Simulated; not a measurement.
# MgCd3O4: further runs on a relaxed guess, part 2 of 4

Aim: for this structure of MgCd3O4, see whether it has a gap, which orbitals make up the states near it and how charge is shared, tighten the relaxation, test it by its phonons and see how the gap depends on the functional.

DFT PBE, scalar-relativistic, plane waves, PAW.

## (3) Tight relaxation for the response runs, on the response runs' mesh and smearing

The input, input.yaml:

```yaml
crystal:
  lattice:
    - [3.2758851, 0.0, 0.0]
    - [0.0, 4.6667382, 0.0]
    - [0.0, 0.0, 6.6427252]
  atoms:
    - { symbol: Mg, position: [0.0, 0.0, 0.0] }
    - { symbol: Cd, position: [0.5, 0.5, 0.244454] }
    - { symbol: Cd, position: [0.0, 0.0, 0.5] }
    - { symbol: Cd, position: [0.5, 0.5, 0.755546] }
    - { symbol: O, position: [0.0, 0.5, 0.0] }
    - { symbol: O, position: [0.5, 0.0, 0.223718] }
    - { symbol: O, position: [0.0, 0.5, 0.5] }
    - { symbol: O, position: [0.5, 0.0, 0.776282] }
basis:
  ecutwfc: 420
kpoints:
  mp_grid: { grid: [12, 8, 6] }
hamiltonian:
  xc: pbe
scf:
  occupations: { method: fermi_dirac, width: 0.15 }
output:
  forces: true
  stress: true
  eigenvalues: true
relax:
  adjacent_minimum: "off"
  f_tol: 0.001
  max_steps: 60
  cell: { stress_tol: 0.01 }
```

Started as:

```
dft run input.yaml --threads 4 --pin off --max-ram 8192MiB --backend cpu --events-out ev --progress --plain --runs-dir out
```

Log:

```text
Warning: RAYON_NUM_THREADS=4 ignored (pool sized by the plan → 4); use --threads N
band count auto-derived: 58 (N_el = 94.0; filled up to band 47; 57 by the electrons, moments and atoms)
Engine: dft, aarch64-unknown-linux-gnu
Pseudopotentials: kind: paw
Pseudopotential: Mg, paw, valence charge 10, recommended cutoff 420 eV (normal), Mg.paw
Pseudopotential: Cd, paw, valence charge 20, recommended cutoff 420 eV (normal), Cd.paw
Pseudopotential: O, paw, valence charge 6, recommended cutoff 420 eV (normal), O.paw
Functional definition: PBE
  parameter kappa = 0.804
  parameter beta = 0.06672455060314922
  exchange = pbe_x(kappa = kappa, mu = beta*pi^2/3)
  correlation = pbe_c(beta = beta)
Crystal: 8 atoms, lattice volume = 101.552 Å³
Basis set: ecut = 420 eV, 2011 PW (Γ), exchange–correlation on 48×64×90 points (8 copies of the dense FFT grid, shifted against one another)
Bands: 58, of which v1, the nominal top of the filled ones, is band 47 counted from 1 (46 counted from 0)
Symmetry: 8 space group operations
Space group: Pmmm (ITA 47), of the structure as read, at distance tolerance 4.7e-5 Å
k-points: 140 of 576
Non-local potential: Mg, projectors of the file, l = 0: 3, l = 1: 2, l = 2: 1
Non-local potential: Cd, projectors of the file, l = 0: 3, l = 1: 2, l = 2: 2, l = 3: 1
Non-local potential: O, projectors of the file, l = 0: 2, l = 1: 2, l = 2: 1
PAW form: soft (Blöchl's): semilocal exchange-correlation on the pseudo side does not see the compensation charge
PAW one-centre angular grid: Mg, 110 points (default); XC on 64 Gauss nodes
PAW one-centre angular grid: Cd, 590 points (default); XC on 64 Gauss nodes
PAW one-centre angular grid: O, 110 points (default); XC on 64 Gauss nodes
Initial density: superposition of atomic densities (neutral atoms: chi_scale 0, normalization atom), corrected by the library's trained network
Initial wavefunctions: pseudopotential atomic-orbital guess
Functional: x = pbe(κ = 0.804, μ = 0.2195149727645171), c = pbe(β = 0.06672455060314922)
SCF iter   1: F=—  HF=-28957.995091 eV  |F-HF|=—  |Δ(HF+E_count)|=         —  Δρ=1.34e-3  dr2=1.41e-3  ethr=1.77e-3  ⟨swp⟩=5.6  Hψ=27372  notcnv=0  defer=89
preconditioner: auto → Kerker (q_TF=auto, 2.693 Å⁻¹)  [metal: Δε(μ)=0.056 eV  Ē_g=14.072 eV  σ=0.150 eV  W_gap=0.09  n_scr=34 (ndim 8)  ℏωp=29.0 eV  f_vac=0.000  D(μ)=0.17/eV (n_scr^D=0)]
SCF iter   2: F=—  HF=-28957.996619 eV  |F-HF|=—  |Δ(HF+E_count)|=   1.53e-3  Δρ=6.16e-4  dr2=3.72e-4  ethr=1.50e-6  ⟨swp⟩=2.6  Hψ=14507  notcnv=0  defer=94
SCF iter   3: F=—  HF=-28957.996717 eV  |F-HF|=—  |Δ(HF+E_count)|=   9.85e-5  Δρ=1.70e-4  dr2=4.03e-5  ethr=3.96e-7  ⟨swp⟩=2.0  Hψ=9491  notcnv=0  defer=94
SCF iter   4: F=—  HF=-28957.996638 eV  |F-HF|=—  |Δ(HF+E_count)|=   7.93e-5  Δρ=5.99e-5  dr2=8.11e-6  ethr=4.29e-8  ⟨swp⟩=2.0  Hψ=12365  notcnv=0  defer=94
SCF iter   5: F=—  HF=-28957.996636 eV  |F-HF|=—  |Δ(HF+E_count)|=   1.44e-6  Δρ=2.40e-5  dr2=1.55e-6  ethr=8.63e-9  ⟨swp⟩=2.1  Hψ=10144  notcnv=0  defer=94
SCF iter   6: F=—  HF=-28957.996636 eV  |F-HF|=—  |Δ(HF+E_count)|=   1.69e-7  Δρ=1.03e-5  dr2=3.63e-7  ethr=1.65e-9  ⟨swp⟩=2.1  Hψ=12268  notcnv=0  defer=94
SCF iter   7: F=-28957.996636 eV  HF=-28957.996636 eV  |F-HF|=7.62e-8  |Δ(HF+E_count)|=   7.46e-8  Δρ=5.03e-6  dr2=9.49e-8  ethr=1.06e-10  ⟨swp⟩=8.5  Hψ=31235  notcnv=0
SCF 1 converged in 7 iterations: F = -28957.996636 eV  dr2 = 9.49e-8
relax step   1: F+E_penalty+E_count = -28957.99663598 eV  Δ(F+E_penalty+E_count) = +0.000e0 eV  max|allowed force component| = 7.440e-3 eV/Å  Δτ_max = 0.0000 Å  P = +0.053 GPa  Ω = 101.552 Å³  (7 SCF iters, dr2 threshold 1.00e-7 eV, accepted)
Crystal: 8 atoms, lattice volume = 101.602 Å³
Initial density: handed on by an earlier stage of this run
Initial wavefunctions: those handed on with the density
iter 1 solved again at ethr=5.22e-9 eV; its pass at ethr=3.10e-3 eV (dr2=4.91e-6 eV) is discarded
SCF iter   1: F=—  HF=-28957.996602 eV  |F-HF|=—  |Δ(HF+E_count)|=         —  Δρ=7.45e-5  dr2=3.76e-6  ethr=5.22e-9  ⟨swp⟩=2.0  Hψ=31093  notcnv=0
preconditioner: auto → Kerker (q_TF=auto, 2.693 Å⁻¹)  [metal: Δε(μ)=0.056 eV  Ē_g=14.062 eV  σ=0.150 eV  W_gap=0.09  n_scr=34 (ndim 8)  ℏωp=29.0 eV  f_vac=0.000  D(μ)=0.18/eV (n_scr^D=0)]
SCF iter   2: F=—  HF=-28957.996486 eV  |F-HF|=—  |Δ(HF+E_count)|=   1.16e-4  Δρ=3.96e-5  dr2=1.14e-6  ethr=4.00e-9  ⟨swp⟩=2.0  Hψ=14276  notcnv=0
SCF iter   3: F=—  HF=-28957.996486 eV  |F-HF|=—  |Δ(HF+E_count)|=   2.51e-7  Δρ=8.47e-6  dr2=5.88e-8  ethr=1.22e-9  ⟨swp⟩=2.1  Hψ=12054  notcnv=0
iter 4 did not close the SCF: its close was put off for the readings that it lacked (scf_convergence_deferred on its scf_iter line)
SCF iter   4: F=-28957.996486 eV  HF=-28957.996486 eV  |F-HF|=8.29e-10  |Δ(HF+E_count)|=   1.51e-8  Δρ=3.01e-6  dr2=1.29e-8  ethr=6.25e-11  ⟨swp⟩=2.7  Hψ=14247  notcnv=0
iter 5 did not close the SCF: its close was put off for the readings that it lacked (scf_convergence_deferred on its scf_iter line)
SCF iter   5: F=-28957.996486 eV  HF=-28957.996486 eV  |F-HF|=7.49e-10  |Δ(HF+E_count)|=   2.50e-9  Δρ=1.17e-6  dr2=2.01e-9  ethr=1.37e-11  ⟨swp⟩=2.2  Hψ=11695  notcnv=0
SCF iter   6: F=-28957.996486 eV  HF=-28957.996486 eV  |F-HF|=2.84e-10  |Δ(HF+E_count)|=  8.00e-11  Δρ=4.47e-7  dr2=4.24e-10  ethr=2.13e-12  ⟨swp⟩=2.0  Hψ=27129  notcnv=0
SCF 2 converged in 6 iterations: F = -28957.996486 eV  dr2 = 4.24e-10
relax step   2: F+E_penalty+E_count = -28957.99648566 eV  Δ(F+E_penalty+E_count) = +1.503e-4 eV  max|allowed force component| = 1.166e-3 eV/Å  Δτ_max = 0.0007 Å  P = -0.017 GPa  Ω = 101.602 Å³  energy of the carried Pulay correction = -1.640e-4 eV  (6 SCF iters, dr2 threshold 1.53e-8 eV, accepted)
Crystal: 8 atoms, lattice volume = 101.592 Å³
iter 1 solved again at ethr=2.74e-10 eV; its pass at ethr=3.10e-3 eV (dr2=2.58e-7 eV) is discarded
SCF iter   1: F=—  HF=-28957.996637 eV  |F-HF|=—  |Δ(HF+E_count)|=         —  Δρ=1.68e-5  dr2=1.98e-7  ethr=2.74e-10  ⟨swp⟩=2.0  Hψ=31093  notcnv=0
preconditioner: auto → Kerker (q_TF=auto, 2.693 Å⁻¹)  [metal: Δε(μ)=0.056 eV  Ē_g=14.063 eV  σ=0.150 eV  W_gap=0.09  n_scr=34 (ndim 8)  ℏωp=29.0 eV  f_vac=0.000  D(μ)=0.18/eV (n_scr^D=0)]
SCF iter   2: F=—  HF=-28957.996522 eV  |F-HF|=—  |Δ(HF+E_count)|=   1.15e-4  Δρ=8.81e-6  dr2=5.54e-8  ethr=2.11e-10  ⟨swp⟩=3.0  Hψ=16331  notcnv=0
SCF iter   3: F=—  HF=-28957.996522 eV  |F-HF|=—  |Δ(HF+E_count)|=   5.60e-9  Δρ=3.98e-6  dr2=1.78e-8  ethr=5.89e-11  ⟨swp⟩=1.2  Hψ=8147  notcnv=0
iter 4 did not close the SCF: its close was put off for the readings that it lacked (scf_convergence_deferred on its scf_iter line)
SCF iter   4: F=-28957.996522 eV  HF=-28957.996522 eV  |F-HF|=1.12e-9  |Δ(HF+E_count)|=   1.35e-9  Δρ=1.05e-6  dr2=2.26e-9  ethr=1.90e-11  ⟨swp⟩=2.3  Hψ=11532  notcnv=0
iter 5 did not close the SCF: its close was put off for the readings that it lacked (scf_convergence_deferred on its scf_iter line)
SCF iter   5: F=-28957.996522 eV  HF=-28957.996522 eV  |F-HF|=2.04e-10  |Δ(HF+E_count)|=  1.96e-10  Δρ=5.12e-7  dr2=4.16e-10  ethr=2.41e-12  ⟨swp⟩=2.0  Hψ=9316  notcnv=0
SCF iter   6: F=-28957.996522 eV  HF=-28957.996522 eV  |F-HF|=3.64e-11  |Δ(HF+E_count)|=  5.09e-11  Δρ=2.87e-7  dr2=1.13e-10  ethr=1.00e-12  ⟨swp⟩=2.0  Hψ=22961  notcnv=0
SCF 3 converged in 6 iterations: F = -28957.996522 eV  dr2 = 1.13e-10
relax step   3: F+E_penalty+E_count = -28957.99652211 eV  Δ(F+E_penalty+E_count) = -3.645e-5 eV  max|allowed force component| = 2.381e-4 eV/Å  Δτ_max = 0.0001 Å  P = -0.002 GPa  Ω = 101.592 Å³  energy of the carried Pulay correction = -1.292e-4 eV  (6 SCF iters, dr2 threshold 2.27e-9 eV, accepted)
Crystal: 8 atoms, lattice volume = 101.587 Å³
iter 1 solved again at ethr=1.83e-10 eV; its pass at ethr=3.10e-3 eV (dr2=1.72e-7 eV) is discarded
SCF iter   1: F=—  HF=-28957.996654 eV  |F-HF|=—  |Δ(HF+E_count)|=         —  Δρ=1.45e-5  dr2=1.27e-7  ethr=1.83e-10  ⟨swp⟩=2.0  Hψ=31093  notcnv=0
preconditioner: auto → Kerker (q_TF=auto, 2.693 Å⁻¹)  [metal: Δε(μ)=0.056 eV  Ē_g=14.064 eV  σ=0.150 eV  W_gap=0.09  n_scr=34 (ndim 8)  ℏωp=29.0 eV  f_vac=0.000  D(μ)=0.18/eV (n_scr^D=0)]
SCF iter   2: F=—  HF=-28957.996539 eV  |F-HF|=—  |Δ(HF+E_count)|=   1.15e-4  Δρ=7.47e-6  dr2=3.27e-8  ethr=1.35e-10  ⟨swp⟩=3.0  Hψ=17148  notcnv=0
SCF iter   3: F=—  HF=-28957.996539 eV  |F-HF|=—  |Δ(HF+E_count)|=   5.81e-9  Δρ=4.18e-6  dr2=1.45e-8  ethr=3.48e-11  ⟨swp⟩=1.0  Hψ=8120  notcnv=0
SCF iter   4: F=—  HF=-28957.996539 eV  |F-HF|=—  |Δ(HF+E_count)|=   3.09e-9  Δρ=1.53e-6  dr2=3.52e-9  ethr=1.54e-11  ⟨swp⟩=1.9  Hψ=8414  notcnv=0
SCF iter   5: F=—  HF=-28957.996539 eV  |F-HF|=—  |Δ(HF+E_count)|=  4.66e-10  Δρ=5.13e-7  dr2=4.81e-10  ethr=3.74e-12  ⟨swp⟩=2.5  Hψ=11816  notcnv=0
SCF iter   6: F=-28957.996539 eV  HF=-28957.996539 eV  |F-HF|=4.00e-11  |Δ(HF+E_count)|=  1.82e-10  Δρ=3.93e-7  dr2=1.04e-10  ethr=1.00e-12  ⟨swp⟩=3.4  Hψ=21846  notcnv=0
SCF 4 converged in 6 iterations: F = -28957.996539 eV  dr2 = 1.04e-10
relax step   4: F+E_penalty+E_count = -28957.99653871 eV  Δ(F+E_penalty+E_count) = -1.660e-5 eV  max|allowed force component| = 3.848e-4 eV/Å  Δτ_max = 0.0000 Å  P = +0.004 GPa  Ω = 101.587 Å³  energy of the carried Pulay correction = -1.134e-4 eV  (6 SCF iters, dr2 threshold 4.46e-10 eV, accepted)
Crystal: 8 atoms, lattice volume = 101.590 Å³
iter 1 solved again at ethr=1.29e-10 eV; its pass at ethr=3.10e-3 eV (dr2=1.21e-7 eV) is discarded
SCF iter   1: F=—  HF=-28957.996645 eV  |F-HF|=—  |Δ(HF+E_count)|=         —  Δρ=1.49e-5  dr2=1.05e-7  ethr=1.29e-10  ⟨swp⟩=2.1  Hψ=31102  notcnv=0
SCF iter   2: F=—  HF=-28957.996530 eV  |F-HF|=—  |Δ(HF+E_count)|=   1.15e-4  Δρ=7.20e-6  dr2=2.68e-8  ethr=1.12e-10  ⟨swp⟩=3.0  Hψ=17476  notcnv=0
SCF iter   3: F=—  HF=-28957.996530 eV  |F-HF|=—  |Δ(HF+E_count)|=   5.71e-9  Δρ=3.93e-6  dr2=1.20e-8  ethr=2.85e-11  ⟨swp⟩=1.0  Hψ=8120  notcnv=0
SCF iter   4: F=—  HF=-28957.996530 eV  |F-HF|=—  |Δ(HF+E_count)|=   3.23e-9  Δρ=7.76e-7  dr2=2.39e-9  ethr=1.27e-11  ⟨swp⟩=2.2  Hψ=11697  notcnv=0
SCF iter   5: F=—  HF=-28957.996530 eV  |F-HF|=—  |Δ(HF+E_count)|=  4.55e-10  Δρ=4.40e-7  dr2=6.33e-10  ethr=2.54e-12  ⟨swp⟩=1.3  Hψ=8163  notcnv=0
SCF iter   6: F=-28957.996530 eV  HF=-28957.996530 eV  |F-HF|=5.82e-11  |Δ(HF+E_count)|=  1.64e-10  Δρ=2.61e-7  dr2=1.04e-10  ethr=1.00e-12  ⟨swp⟩=4.0  Hψ=22601  notcnv=0
SCF 5 converged in 6 iterations: F = -28957.996530 eV  dr2 = 1.04e-10
relax step   5: F+E_penalty+E_count = -28957.99652978 eV  Δ(F+E_penalty+E_count) = +8.932e-6 eV  max|allowed force component| = 1.361e-4 eV/Å  Δτ_max = 0.0000 Å  P = +0.000 GPa  Ω = 101.590 Å³  energy of the carried Pulay correction = -1.227e-4 eV  (6 SCF iters, dr2 threshold 3.57e-10 eV, accepted)
Initial wavefunctions: pseudopotential atomic-orbital guess (no wavefunctions were taken with the density)
iter 1 solved again at ethr=4.31e-8 eV; its pass at ethr=3.10e-3 eV (dr2=4.05e-5 eV) is discarded
SCF iter   1: F=—  HF=-28957.996695 eV  |F-HF|=—  |Δ(HF+E_count)|=         —  Δρ=2.48e-5  dr2=4.80e-8  ethr=4.31e-8  ⟨swp⟩=3.3  Hψ=47900  notcnv=0
SCF iter   2: F=—  HF=-28957.996643 eV  |F-HF|=—  |Δ(HF+E_count)|=   5.17e-5  Δρ=1.21e-5  dr2=9.51e-9  ethr=5.11e-11  ⟨swp⟩=3.0  Hψ=19407  notcnv=0
SCF iter   3: F=—  HF=-28957.996644 eV  |F-HF|=—  |Δ(HF+E_count)|=   6.45e-7  Δρ=7.66e-6  dr2=3.55e-9  ethr=1.01e-11  ⟨swp⟩=1.1  Hψ=8134  notcnv=0
SCF iter   4: F=—  HF=-28957.996645 eV  |F-HF|=—  |Δ(HF+E_count)|=   4.38e-7  Δρ=7.57e-7  dr2=1.34e-10  ethr=3.78e-12  ⟨swp⟩=2.0  Hψ=12822  notcnv=0
SCF iter   5: F=—  HF=-28957.996645 eV  |F-HF|=—  |Δ(HF+E_count)|=   2.71e-9  Δρ=2.05e-7  dr2=3.34e-11  ethr=1.00e-12  ⟨swp⟩=1.0  Hψ=8120  notcnv=0
SCF iter   6: F=—  HF=-28957.996645 eV  |F-HF|=—  |Δ(HF+E_count)|=  1.82e-11  Δρ=9.15e-8  dr2=9.50e-12  ethr=1.00e-12  ⟨swp⟩=1.0  Hψ=8120  notcnv=0
iter 7 did not close the SCF: its close was put off for the readings that it lacked (scf_convergence_deferred on its scf_iter line)
SCF iter   7: F=-28957.996645 eV  HF=-28957.996645 eV  |F-HF|=0.00e0  |Δ(HF+E_count)|=  3.64e-12  Δρ=1.92e-8  dr2=1.05e-12  ethr=1.00e-12  ⟨swp⟩=1.0  Hψ=8120  notcnv=0
iter 8 did not close the SCF: its close was put off for the readings that it lacked (scf_convergence_deferred on its scf_iter line)
SCF iter   8: F=-28957.996645 eV  HF=-28957.996645 eV  |F-HF|=1.46e-11  |Δ(HF+E_count)|=  7.28e-12  Δρ=3.15e-8  dr2=3.62e-13  ethr=1.00e-12  ⟨swp⟩=1.0  Hψ=8120  notcnv=0
iter 9 did not close the SCF: its close was put off for the readings that it lacked (scf_convergence_deferred on its scf_iter line)
SCF iter   9: F=-28957.996645 eV  HF=-28957.996645 eV  |F-HF|=1.46e-11  |Δ(HF+E_count)|=  7.28e-12  Δρ=1.57e-8  dr2=8.18e-14  ethr=1.00e-12  ⟨swp⟩=1.0  Hψ=8120  notcnv=0
iter 10 did not close the SCF: its close was put off for the readings that it lacked (scf_convergence_deferred on its scf_iter line)
SCF iter  10: F=-28957.996645 eV  HF=-28957.996645 eV  |F-HF|=0.00e0  |Δ(HF+E_count)|=  7.28e-12  Δρ=1.38e-9  dr2=1.42e-15  ethr=1.00e-12  ⟨swp⟩=1.0  Hψ=8120  notcnv=0
SCF iter  11: F=-28957.996645 eV  HF=-28957.996645 eV  |F-HF|=7.28e-12  |Δ(HF+E_count)|=  7.28e-12  Δρ=3.76e-10  dr2=2.22e-16  ethr=1.00e-12  ⟨swp⟩=2.0  Hψ=22702  notcnv=0
SCF 6 converged in 11 iterations: F = -28957.996645 eV  dr2 = 2.22e-16
relax step   6: F+E_penalty+E_count = -28957.99664454 eV  Δ(F+E_penalty+E_count) = -1.148e-4 eV  max|allowed force component| = 1.262e-4 eV/Å  Δτ_max = 0.0000 Å  P = +0.002 GPa  Ω = 101.590 Å³  stress off target by 3.84e-3 GPa  SCF on the basis re-selected at this cell (its energy is not comparable with the rows above)  (11 SCF iters)
basis re-selected at this cell: Δ(F+E_penalty+E_count) = -1.148e-4 eV, ΔP = +0.002 GPa vs the last step (what re-selecting the basis moved, of the pressure what is left beyond the Pulay correction that the steps carried, after the strain that the cell walked since its last selection, with what the two solves' SCF thresholds leave and, on support functions, any second-order correction that the steps lacked; it is no measure of the basis error at this ecutwfc). This SCF's stress stands 3.84e-3 GPa from its target on what of the cell is left free (relax.cell.stress_tol is 1.00e-2 GPa) and its largest allowed force component is 1.26e-4 eV/Å (relax.f_tol is 1.00e-3 eV/Å): within both
SCF converged after 11 iterations
Free energy (F): -28957.996645 eV
Harris-Foulkes:  -28957.996645 eV  (|F-HF|=7.28e-12)
Internal energy: -28957.978081 eV  (E = F + TS)
E sigma→0 (E₀):  -28957.987363 eV
Entropy (-TS):   -0.018564 eV (-2.320 meV/atom)
Fermi energy:    11.765142 eV
--- Per-component energies (eV) ---
  E_band       = -1434.484818
  E_kinetic    = 2290.110806
  E_local      = -11235.237347  (includes V_loc(G=0)·N_el)
  E_nonlocal   = 394.068075
  E_hartree    = 4997.875558
  E_xc         = -854.349104
  E_vxc        = -1079.073487  (∫ρ·V_xc dr)
  E_paw        = -13179.594008  (= ΣΔE_a)
  E_vpaw       = -1800.113575  (= ΣTr[D̂ρ^β])
  E_aug_tail   = 0.009593  (compensation charges beyond the density's cutoff)
  E_ewald      = -11370.861654
  E_smearing   = -0.018564  (= −TS)
  E_closure    = -0.000000  (closes the sum)
  Σ components = -28957.996645   (vs F -28957.996645, Δ=0.00e0)
--- Forces (eV/Å), atoms counted from 1 ---
  atom   1  Mg    -0.00000000     0.00000000     0.00000000
  atom   2  Cd     0.00000000     0.00000000     0.00012621
  atom   3  Cd     0.00000000     0.00000000     0.00000000
  atom   4  Cd     0.00000000     0.00000000    -0.00012621
  atom   5  O     -0.00000000     0.00000000     0.00000000
  atom   6  O      0.00000000     0.00000000     0.00011167
  atom   7  O     -0.00000000     0.00000000     0.00000000
  atom   8  O      0.00000000     0.00000000    -0.00011167
  max |Σ_I F_I| component: 1.77e-30 eV/Å
--- Stress (GPa, compression-positive) ---
        0.003841       0.000000       0.000000
        0.000000       0.002160       0.000000
        0.000000       0.000000       0.000769
  P = ⅓ Tr σ = 0.0023 GPa (0.023 kbar)
--- Band table (eV; the first three rows and the last of 140) ---
  k-point 0: bands = ["-89.6196", "-89.1125", "-89.1121", "-62.6282", "-50.7385", "-50.6986", "-50.6953", "-50.2141", "-50.2126", "-50.2122", "-50.2118", "-50.2116", "-50.2049", "-29.4023", "-29.3889", "-29.3550", "-6.1057", "-5.5694", "-5.2930", "-5.1911", "3.8488", "3.8982", "4.1437", "4.1812", "4.3124", "4.3240", "4.3625", "4.3818", "4.6126", "4.9590", "4.9849", "5.0280", "5.0353", "5.2096", "5.2679", "6.9577", "7.5093", "7.8499", "8.8690", "9.0504", "9.0599", "9.1029", "10.0051", "10.0115", "10.1176", "10.2100", "11.2370", "11.2418", "15.0368", "16.6645", "17.4544", "19.5593", "20.1567", "20.2475", "20.4477", "21.5291", "21.8653", "23.9431"]
  k-point 1: bands = ["-89.6196", "-89.1125", "-89.1122", "-62.6282", "-50.7385", "-50.6986", "-50.6953", "-50.2135", "-50.2126", "-50.2121", "-50.2119", "-50.2116", "-50.2054", "-29.4023", "-29.3889", "-29.3550", "-6.0758", "-5.6057", "-5.3092", "-5.1737", "3.8427", "3.9698", "4.1787", "4.1885", "4.3140", "4.3319", "4.3825", "4.3952", "4.6228", "4.9255", "4.9532", "4.9592", "5.0331", "5.1835", "5.2445", "7.0631", "7.5727", "7.8728", "8.5992", "8.9629", "9.1547", "9.2946", "9.5745", "10.0327", "10.1166", "10.1849", "11.1441", "11.7581", "15.0039", "16.2801", "18.0831", "19.3114", "19.4909", "20.3753", "21.2925", "21.6415", "21.7982", "23.8990"]
  k-point 2: bands = ["-89.6196", "-89.1124", "-89.1122", "-62.6282", "-50.7385", "-50.6986", "-50.6953", "-50.2124", "-50.2121", "-50.2121", "-50.2120", "-50.2117", "-50.2069", "-29.4023", "-29.3889", "-29.3550", "-5.9939", "-5.7057", "-5.3188", "-5.1565", "3.8501", "4.1194", "4.1748", "4.2857", "4.3314", "4.3490", "4.3839", "4.4869", "4.6472", "4.7704", "4.7844", "4.9433", "5.0416", "5.1208", "5.1932", "7.3326", "7.7347", "7.9655", "8.2044", "8.7637", "8.9321", "9.3998", "9.4696", "10.0050", "10.1141", "10.2244", "10.9136", "12.6336", "14.5362", "16.2877", "18.5192", "19.0496", "19.3980", "20.5637", "20.9134", "22.0382", "22.8465", "23.8732"]
  k-point 139: bands = ["-89.6192", "-89.1120", "-89.1118", "-62.6275", "-50.7486", "-50.6978", "-50.6946", "-50.2229", "-50.2226", "-50.2113", "-50.2111", "-50.2099", "-50.2072", "-29.4015", "-29.3865", "-29.3698", "-5.5247", "-5.2376", "-5.2212", "-5.0442", "3.7035", "3.7410", "3.9724", "3.9992", "4.0446", "4.2079", "4.2207", "4.2614", "4.5978", "4.6938", "4.7523", "4.8132", "4.9627", "4.9799", "5.0819", "6.9402", "7.5777", "7.8125", "7.8310", "9.2716", "9.4979", "9.5229", "9.6082", "9.7144", "10.2463", "10.5751", "10.8603", "16.5612", "17.2909", "17.5396", "17.8268", "18.0205", "18.1228", "18.8989", "20.1899", "20.6966", "20.7581", "21.5971"]
--- Relaxed structure (5 steps of the walk, 5 accepted, 1 SCFs on fresh bases) ---
  F+E_penalty+E_count = -28957.99664454 eV   max|allowed force component| = 1.262e-4 eV/Å   (the final SCF, on the basis selected at the relaxed cell)
  cell:  # Å, volume = 101.5898 Å³
    - [3.275598722858655, 0.0, 0.0]
    - [0.0, 4.668424082489224, 0.0]
    - [0.0, 0.0, 6.643377675776736]
  atoms:
    - { symbol: Mg, position: [-1.492743594523726e-36, -1.3705844129871633e-36, 2.0402059016484384e-21] }
    - { symbol: Cd, position: [0.5, 0.49999999999999994, 0.2444898140257838] }
    - { symbol: Cd, position: [7.693370833314588e-36, -1.3705844129871633e-36, 0.49999999999999994] }
    - { symbol: Cd, position: [0.5, 0.49999999999999994, 0.7555101859742163] }
    - { symbol: O, position: [-3.329966480091389e-36, 0.49999999999999994, 2.0402059016484384e-21] }
    - { symbol: O, position: [0.5, 1.2112653886426872e-36, 0.22360540669935441] }
    - { symbol: O, position: [3.444792910439368e-37, 0.49999999999999994, 0.49999999999999994] }
    - { symbol: O, position: [0.5, 1.2112653886426872e-36, 0.7763945933006456] }
```

Run time: 65 s. Hardware: 4 threads of Arm Neoverse V1, shared host; peak memory 0.85 GiB.

The steps of the relaxation:

```csv
step,energy from step 1 (eV/cell),largest force component (eV/Å),pressure (GPa),volume (Å³)
1,0.0000,0.0074,0.05,101.55
2,0.0001,0.0012,-0.02,101.60
3,0.0001,0.0002,0.00,101.59
4,0.0001,0.0004,0.00,101.59
5,0.0001,0.0001,0.00,101.59
6,0.0000,0.0001,0.00,101.59
```

Step 1 is the start. Step 6 repeats the geometry before it on a plane-wave basis chosen anew for that cell, so its energy need not be comparable with the rows above.

|  | before | after | change |
| --- | --- | --- | --- |
| a (Å) | 3.276 | 3.276 | 0.0 % |
| b (Å) | 4.667 | 4.668 | 0.0 % |
| c (Å) | 6.643 | 6.643 | 0.0 % |
| volume (Å³/atom) | 12.69 | 12.70 | 0.0 % |
| shortest distance (Å) | 2.212 | 2.211 | 0.0 % |
| space group (0.01 Å) | Pmmm | Pmmm | same |

Forces and stress were held to the start's 8 operations: a distortion of lower symmetry was not tested.

(Continued in part 3 of 4.)
